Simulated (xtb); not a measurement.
# C2H5BOSi (SMILES O=C1B[SiH2]C1) at 3 levels

We compute a comparison of 3 runs (GFN-FF, GFN2-xTB, GFN1-xTB) of C2H5BOSi. 

The results are computed with xtb 6.7.1.

3 further runs of the same task are left out: 1 that didn't finish, 2 set aside as unsound or not needed.

## Step 1: The structure to begin with

C2H5BOSi has 10 atoms, charge 0, and is taken as a singlet. SMILES: `O=C1B[SiH2]C1`. The shape was relaxed beforehand at GFN2-xTB.

Bond lengths: O1–C2 1.211 Å, C2–B3 1.616 Å, B3–Si4 1.970 Å, C2–C5 1.526 Å, Si4–C5 1.924 Å, B3–H6 1.165 Å, Si4–H7 1.467 Å, Si4–H8 1.467 Å, C5–H9 1.090 Å, C5–H10 1.091 Å. Some angles: O1–C2–B3 133.2°, O1–C2–C5 125.9°, B3–C2–C5 100.9°, C2–B3–Si4 88.9°, B3–Si4–C5 77.0°, C2–C5–Si4 93.3°, C2–B3–H6 128.1°, Si4–B3–H6 143.0°, B3–Si4–H7 122.3°, B3–Si4–H8 122.0°.

## Step 2: Energy and gradient at GFN-FF (run 1)

Contents of mol.coord:

```
$coord
     -3.414527237325      1.580377958025      2.686793706732  o
     -1.653793817966      0.660459280557      1.550633668823  c
      0.481162065852     -1.388155016628      2.306977652943  b
      1.924421496274     -1.032640840802     -1.105470885645  si
     -0.912794409978      1.238791063737     -1.175390752256  c
      0.711840933885     -2.472366483370      4.209591709739  h
      4.315775420682      0.291376871156     -1.573215896012  h
      1.691777313071     -3.030515991540     -3.013602942724  h
     -2.461065921145      0.807007541521     -2.464391839124  h
     -0.525778499655      3.248911639763     -1.416236346840  h
$end
```

On the command line:

```
$ xtb mol.coord --gff --grad --chrg 0 --uhf 0 > run.log 2> xtb.err
```

Standard output:

```text
* xtb version 6.7.1
[...]
         ::                     SUMMARY                     ::
         :::::::::::::::::::::::::::::::::::::::::::::::::::::
         :: total energy              -1.400065462736 Eh    ::
         :: gradient norm              0.046315263920 Eh/a0 ::
         ::.................................................::
         :: bond energy               -1.413640845584 Eh    ::
         :: angle energy               0.018679603624 Eh    ::
         :: torsion energy             0.002286227581 Eh    ::
         :: repulsion energy           0.067721558331 Eh    ::
         :: electrostat energy        -0.071009274627 Eh    ::
         :: dispersion energy         -0.004694894718 Eh    ::
         :: HB energy                 -0.000000011206 Eh    ::
         :: XB energy                  0.000000000000 Eh    ::
         :: bonded atm energy          0.000592173863 Eh    ::
         :: external energy            0.000000000000 Eh    ::
         :: add. restraining           0.000000000000 Eh    ::
         :: total charge               0.000000000000 e     ::
[...]
molecular dipole:
                 x           y           z       tot (Debye)
 q only:        1.354      -0.617      -1.091       4.690
           -------------------------------------------------
          | TOTAL ENERGY               -1.400065462736 Eh   |
          | GRADIENT NORM               0.046315263920 Eh/α |
           -------------------------------------------------
########################################################################
[WARNING] Runtime exception occurred
-1- gfnff_setup: Could not read topology file.
########################################################################
[...]
```

Standard error:

```text
normal termination of xtb
```

Wall time 0.037 s (1 thread of AMD EPYC 7R43 (Zen 3), shared host).

## Step 3: Energy and gradient at GFN2-xTB (run 2)

Contents of mol.xyz:

```xyz
10

O     -1.80689000     0.83630000     1.42179000
C     -0.87515000     0.34950000     0.82056000
B      0.25462000    -0.73458000     1.22080000
Si     1.01836000    -0.54645000    -0.58499000
C     -0.48303000     0.65554000    -0.62199000
H      0.37669000    -1.30832000     2.22762000
H      2.28381000     0.15419000    -0.83251000
H      0.89525000    -1.60368000    -1.59473000
H     -1.30234000     0.42705000    -1.30410000
H     -0.27823000     1.71925000    -0.74944000
```

On the command line:

```
$ xtb mol.xyz --json -c 0 --grad --gfn 2 --parallel 1 > run.log 2> xtb.err
```

Standard output:

```text
* xtb version 6.7.1
[...]
          :  # basis functions                  31          :
[...]
          :  # electrons                        26          :
[...]
          :  Hamiltonian                  GFN2-xTB          :
[...]
          :  net charge                          0          :
          :  unpaired electrons                  0          :
[...]
   *** convergence criteria satisfied after 13 iterations ***
[...]
         ::                     SUMMARY                     ::
         :::::::::::::::::::::::::::::::::::::::::::::::::::::
         :: total energy             -13.767122604576 Eh    ::
         :: gradient norm              0.000709327400 Eh/a0 ::
         :: HOMO-LUMO gap              1.152569241627 eV    ::
         ::.................................................::
         :: SCC energy               -13.908024594370 Eh    ::
         :: -> isotropic ES            0.047821961933 Eh    ::
         :: -> anisotropic ES          0.000933367333 Eh    ::
         :: -> anisotropic XC          0.001647635342 Eh    ::
         :: -> dispersion             -0.005706663767 Eh    ::
         :: repulsion energy           0.140901989795 Eh    ::
         :: add. restraining           0.000000000000 Eh    ::
         :: total charge              -0.000000000000 e     ::
         :::::::::::::::::::::::::::::::::::::::::::::::::::::
[...]
        13        2.0000           -0.3730123             -10.1502 (HOMO)
        14                         -0.3306562              -8.9976 (LUMO)
[...]
     #   Z          covCN         q      C6AA      α(0)
     1   8 O        0.856    -0.343    20.576     6.082
     2   6 C        2.966     0.148    24.786     8.166
     3   5 B        2.787     0.171    18.717     7.232
     4  14 Si       3.883     0.392    99.424    19.071
     5   6 C        3.712    -0.210    24.816     7.118
     6   1 H        0.941    -0.065     4.475     3.307
     7   1 H        0.917    -0.089     5.180     3.560
     8   1 H        0.917    -0.088     5.174     3.557
     9   1 H        0.924     0.042     2.423     2.434
    10   1 H        0.924     0.043     2.410     2.428
[...]
     #   Z sym  total        # sym  WBO       # sym  WBO       # sym  WBO
 ---------------------------------------------------------------------------
     1   8 O    2.103 --     2 C    1.883
     2   6 C    3.857 --     1 O    1.883     5 C    1.015     3 B    0.970
     3   5 B    3.068 --     6 H    0.986     2 C    0.970     4 Si   0.898
     4  14 Si   3.532 --     3 B    0.898     5 C    0.884     7 H    0.882
                             8 H    0.881
     5   6 C    3.961 --     2 C    1.015     9 H    0.955    10 H    0.954
                             4 Si   0.884
     6   1 H    0.996 --     3 B    0.986
     7   1 H    0.992 --     4 Si   0.882
     8   1 H    0.992 --     4 Si   0.881
     9   1 H    0.998 --     5 C    0.955
    10   1 H    0.998 --     5 C    0.954
 ---------------------------------------------------------------------------
[...]
molecular dipole:
                 x           y           z       tot (Debye)
 q only:        1.251      -0.771      -0.517
   full:        0.860      -0.503      -0.441       2.768
molecular quadrupole (traceless):
[...]
          | TOTAL ENERGY              -13.767122604576 Eh   |
          | GRADIENT NORM               0.000709327400 Eh/α |
          | HOMO-LUMO GAP               1.152569241627 eV   |
           -------------------------------------------------
[...]
```

Standard error:

```text
normal termination of xtb
```

Wall time 0.057 s (1 thread of AMD EPYC 7R43 (Zen 3), shared host).

## Step 4: Energy and gradient at GFN1-xTB (run 3)

Contents of coord:

```
$coord
     -3.414527237325      1.580377958025      2.686793706732  o
     -1.653793817966      0.660459280557      1.550633668823  c
      0.481162065852     -1.388155016628      2.306977652943  b
      1.924421496274     -1.032640840802     -1.105470885645  si
     -0.912794409978      1.238791063737     -1.175390752256  c
      0.711840933885     -2.472366483370      4.209591709739  h
      4.315775420682      0.291376871156     -1.573215896012  h
      1.691777313071     -3.030515991540     -3.013602942724  h
     -2.461065921145      0.807007541521     -2.464391839124  h
     -0.525778499655      3.248911639763     -1.416236346840  h
$end
```

On the command line:

```
$ xtb coord --grad --json --gfn 1 > xtb.out
```

Standard output:

```text
* xtb version 6.7.1
[...]
          :  # basis functions                  36          :
[...]
          :  # electrons                        26          :
[...]
          :  Hamiltonian                  GFN1-xTB          :
[...]
          :  net charge                          0          :
          :  unpaired electrons                  0          :
[...]
   *** convergence criteria satisfied after 10 iterations ***
[...]
         ::                     SUMMARY                     ::
         :::::::::::::::::::::::::::::::::::::::::::::::::::::
         :: total energy             -14.785082589331 Eh    ::
         :: gradient norm              0.036945556478 Eh/a0 ::
         :: HOMO-LUMO gap              1.194263939412 eV    ::
         ::.................................................::
         :: SCC energy               -14.932803902839 Eh    ::
         :: -> electrostatic           0.048417164092 Eh    ::
         :: repulsion energy           0.151073594482 Eh    ::
         :: dispersion energy         -0.003352280974 Eh    ::
         :: halogen bond corr.         0.000000000000 Eh    ::
         :: add. restraining           0.000000000000 Eh    ::
         :: total charge               0.000000000000 e     ::
         :::::::::::::::::::::::::::::::::::::::::::::::::::::
[...]
        13        2.0000           -0.4198273             -11.4241 (HOMO)
        14                         -0.3759389             -10.2298 (LUMO)
[...]
     #   Z sym  total        # sym  WBO       # sym  WBO       # sym  WBO
 ---------------------------------------------------------------------------
     1   8 o    2.042 --     2 c    1.832
     2   6 c    3.807 --     1 o    1.832     5 c    0.952     3 b    0.898
     3   5 b    3.007 --     4 si   0.985     6 h    0.948     2 c    0.898
     4  14 si   4.065 --     5 c    1.018     3 b    0.985     7 h    0.920
                             8 h    0.919
     5   6 c    3.940 --     4 si   1.018     2 c    0.952     9 h    0.913
                            10 h    0.912
     6   1 h    0.996 --     3 b    0.948
     7   1 h    0.994 --     4 si   0.920
     8   1 h    0.994 --     4 si   0.919
     9   1 h    0.994 --     5 c    0.913
    10   1 h    0.994 --     5 c    0.912
 ---------------------------------------------------------------------------
[...]
          | TOTAL ENERGY              -14.785082589331 Eh   |
          | GRADIENT NORM               0.036945556478 Eh/α |
          | HOMO-LUMO GAP               1.194263939412 eV   |
           -------------------------------------------------
[...]
```

Standard error:

```text
normal termination of xtb
```

It took 0.068 s on 1 thread of AMD EPYC 7R43 (Zen 3), shared host.

## Step 5: All runs side by side

```
run     level  energy (Eh)  dipole moment (D)  dispersion energy (kJ/mol)  largest force (eV/Å)  wall time
  1    GFN-FF    -1.400065               4.69                      -12.33                 1.479    0.037 s
  2  GFN2-xTB   -13.767123               2.77                      -14.98                 0.023    0.057 s
  3  GFN1-xTB   -14.785083               3.22                       -8.80                 0.891    0.068 s
```

## Step 6: Summary of results

```
                       quantity         value
            run 3: total energy  -14.78508 Eh
           run 3: dipole moment        3.22 D
             run 3: HOMO energy     -11.42 eV
             run 3: LUMO energy     -10.23 eV
           run 3: HOMO–LUMO gap       1.19 eV
       run 3: dispersion energy  -8.80 kJ/mol
run 3: largest force on an atom    0.891 eV/Å
```

In words: The dipole moment (its size) runs from 2.77 D (GFN2-xTB) to 4.69 D (GFN-FF). Force-field and semi-empirical energies have zeros of their own, so their totals don't compare. All runs together took 0.16 s, the longest 0.068 s.
